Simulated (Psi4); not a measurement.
# GeHF (SMILES [F][GeH]): DSD-PBEP86/def2-TZVPP (density fitting for correlation)

What is the vertical singlet–triplet gap of GeHF at DSD-PBEP86/def2-TZVPP (density fitting for correlation)? 

Program for the calculation: Psi4 1.11.

### Step 1. The system as given

GeHF: 3 atoms, total charge 0, spin state singlet. As SMILES, `[F][GeH]`. The coordinates come from a PBE0-D4/def2-TZVP relaxation.

Bond lengths: F1–Ge2 1.757 Å, Ge2–H3 1.609 Å. Angles: F1–Ge2–H3 94.2°.

### Step 2. The energy at DSD-PBEP86/def2-TZVPP (density fitting for correlation)

The input, input.json:

```json
{
 "schema_name": "qcschema_input",
 "schema_version": 1,
 "molecule": {
  "schema_name": "qcschema_molecule",
  "schema_version": 2,
  "symbols": ["F", "Ge", "H"],
  "geometry": [1.27008493, 1.91353667, 0.88760436, -1.24325082, 0.36887454, -0.63419209, -0.0476211, -2.40505444, -0.27854563],
  "molecular_charge": 0,
  "molecular_multiplicity": 1,
  "fix_symmetry": "c1"
 },
 "driver": "energy",
 "model": {
  "method": "dsd-pbep86",
  "basis": "def2-TZVPP"
 },
 "keywords": {
  "reference": "rks",
  "puream": true,
  "e_convergence": 1e-09,
  "d_convergence": 1e-08,
  "scf_type": "pk",
  "dft_radial_points": 99,
  "dft_spherical_points": 590,
  "num_frozen_docc": 10
 }
}
```

Command:

```bash
$ psi4 --qcschema input.json -n 1 --memory 1600MB
```

stdout:

```text
[...]
  Running in c1 symmetry.
[...]
  Nuclear repulsion =   99.212640339823849
[...]
  Multiplicity = 1
[...]
  Nalpha       = 21
  Nbeta        = 21
[...]
    Number of basis functions: 93
[...]
   @RKS iter   1: -2175.15209239834167   -3.11067e+00   2.94425e-02 DIIS/ADIIS
[...]
   @RKS iter  11: -2176.29955667037711   -1.22782e-11   6.46444e-09 DIIS
[...]
    Orbital Energies [Eh]
    ---------------------
    Doubly Occupied:
       1A   -403.003746     2A    -51.352813     3A    -45.585267
       4A    -45.583205     5A    -45.582096     6A    -25.693151
       7A     -6.888716     8A     -4.933597     9A     -4.927370
      10A     -4.922740    11A     -1.535832    12A     -1.525843
      13A     -1.520771    14A     -1.520164    15A     -1.513872
      16A     -1.392285    17A     -0.661905    18A     -0.557148
      19A     -0.544957    20A     -0.500164    21A     -0.329150
[...]
  @RKS Final Energy: -2176.29955667037711
   => Energetics <=
    Nuclear Repulsion Energy =             99.2126403398238494
    One-Electron Energy =               -3232.9758218876595492
    Two-Electron Energy =                 982.9438461316218536
    DFT Exchange-Correlation Energy =     -25.4802212541631548
    Empirical Dispersion Energy =           0.0000000000000000
    VV10 Nonlocal Energy =                  0.0000000000000000
    Total Energy =                      -2176.2995566703771146
[...]
 Multipole Moments:
 ------------------------------------------------------------------------------------
     Multipole            Electronic (a.u.)      Nuclear  (a.u.)        Total (a.u.)
 ------------------------------------------------------------------------------------
 L = 1.  Multiply by 2.5417464519 to convert [e a0] to [Debye]
 Dipole X            :         -2.8718339            2.1520645           -0.7197694
 Dipole Y            :          0.3720467           -0.7472827           -0.3752360
 Dipole Z            :         -0.0000000           -0.0000000           -0.0000000
 Magnitude           :                                                    0.8117081
[...]
```

The result, in JSON:

```text
{
 "driver": "energy",
 "model": {
  "method": "dsd-pbep86",
  "basis": "def2-TZVPP"
 },
 "success": true,
 "return_result": -2176.5511757160502,
 "properties": {
  "calcinfo_nbasis": 93,
  "calcinfo_nmo": 93,
  "calcinfo_nalpha": 21,
  "calcinfo_nbeta": 21,
  "calcinfo_natom": 3,
  "nuclear_repulsion_energy": 99.21264033982385,
  "return_energy": -2176.5511757160502,
  "scf_one_electron_energy": -3232.9758218876595,
  "scf_two_electron_energy": 982.9438461316219,
  "scf_xc_energy": -25.480221254163155,
  "scf_dipole_moment": [-0.7197693899930484, -0.37523602210345963, -3.896666665850271e-15],
  "scf_total_energy": -2176.299556670377,
  "scf_iterations": 11
 }
}
```

Run time: 5.7 s. Hardware: 1 thread of Intel Xeon 6975P-C (Granite Rapids), shared host; peak memory 0.75 GiB.

### Step 3. The triplet

The input, input.inp:

```
memory 1.6 GB

molecule system {
  0 3
  F      0.672100     1.012600     0.469700
  Ge    -0.657900     0.195200    -0.335600
  H     -0.025200    -1.272700    -0.147400
  units angstrom
  symmetry c1
  no_reorient
  no_com
}

set reference uks
set puream true
set e_convergence 1e-09
set d_convergence 1e-08
set scf_type pk
set dft_radial_points 99
set dft_spherical_points 590
set num_frozen_docc 10
set maxiter 200

e = energy("dsd-pbep86/def2-TZVPP")
```

Command:

```bash
$ psi4 -n 1 input.inp input.out
```

input.out:

```text
[...]
  Running in c1 symmetry.
[...]
  Nuclear repulsion =   99.212640357430828
[...]
  Multiplicity = 3
[...]
  Nalpha       = 22
  Nbeta        = 20
[...]
    Number of basis functions: 93
[...]
   @UKS iter   1: -2175.02866123086460   -2.98724e+00   2.97176e-02 DIIS/ADIIS
[...]
   @UKS iter  15: -2176.23720986894205   -4.09273e-12   4.05727e-09 DIIS
[...]
   @S^2 Observed:                2.011893159E+00
[...]
    Orbital Energies [Eh]
    ---------------------
    Alpha Occupied:
       1A   -403.010634     2A    -51.359028     3A    -45.591784
       4A    -45.590652     5A    -45.589449     6A    -25.696194
       7A     -6.897883     8A     -4.940216     9A     -4.939065
      10A     -4.935618    11A     -1.543341    12A     -1.529734
      13A     -1.529634    14A     -1.529325    15A     -1.527718
      16A     -1.398849    17A     -0.694148    18A     -0.569101
      19A     -0.561671    20A     -0.528999    21A     -0.408271
      22A     -0.265902
    Alpha Virtual:
      23A      0.043535    24A      0.093732    25A      0.205768
[...]
  @UKS Final Energy: -2176.23720986894205
   => Energetics <=
    Nuclear Repulsion Energy =             99.2126403574308284
    One-Electron Energy =               -3232.6734942996881728
    Two-Electron Energy =                 982.6982335094580776
    DFT Exchange-Correlation Energy =     -25.4745894361425371
    Empirical Dispersion Energy =           0.0000000000000000
    VV10 Nonlocal Energy =                  0.0000000000000000
    Total Energy =                      -2176.2372098689420454
[...]
 Multipole Moments:
 ------------------------------------------------------------------------------------
     Multipole            Electronic (a.u.)      Nuclear  (a.u.)        Total (a.u.)
 ------------------------------------------------------------------------------------
 L = 1.  Multiply by 2.5417464519 to convert [e a0] to [Debye]
 Dipole X            :         27.6634999          -28.4008829           -0.7373830
 Dipole Y            :        -27.0058371           26.6207609           -0.3850762
 Dipole Z            :         12.1449252          -12.5842532           -0.4393280
 Magnitude           :                                                    0.9407584
[...]
```

It took 9.9 s on 1 thread of Intel Xeon 6975P-C (Granite Rapids), shared host; peak memory 0.75 GiB.

### Step 4. Summary of results

At DSD-PBEP86/def2-TZVPP (density fitting for correlation), 10 core orbitals frozen:

| quantity | value |
| --- | --- |
| singlet: total energy | -2176.55118 Eh |
| singlet: HOMO energy (SCF part's orbitals) | -8.96 eV |
| singlet: LUMO energy (SCF part's orbitals) | -0.98 eV |
| singlet: HOMO–LUMO gap (SCF part's orbitals) | 7.98 eV |
| triplet: total energy | -2176.47801 Eh |
| triplet: HOMO energy (SCF part's orbitals) (highest over α and β) | -7.24 eV |
| triplet: LUMO energy (SCF part's orbitals) (lowest over α and β) | -2.58 eV |
| triplet: ⟨S²⟩ | 2.012 |
| vertical energy of the triplet above the singlet | 1.991 eV |

At this shape the triplet lies 1.99 eV (192 kJ/mol) above the singlet.
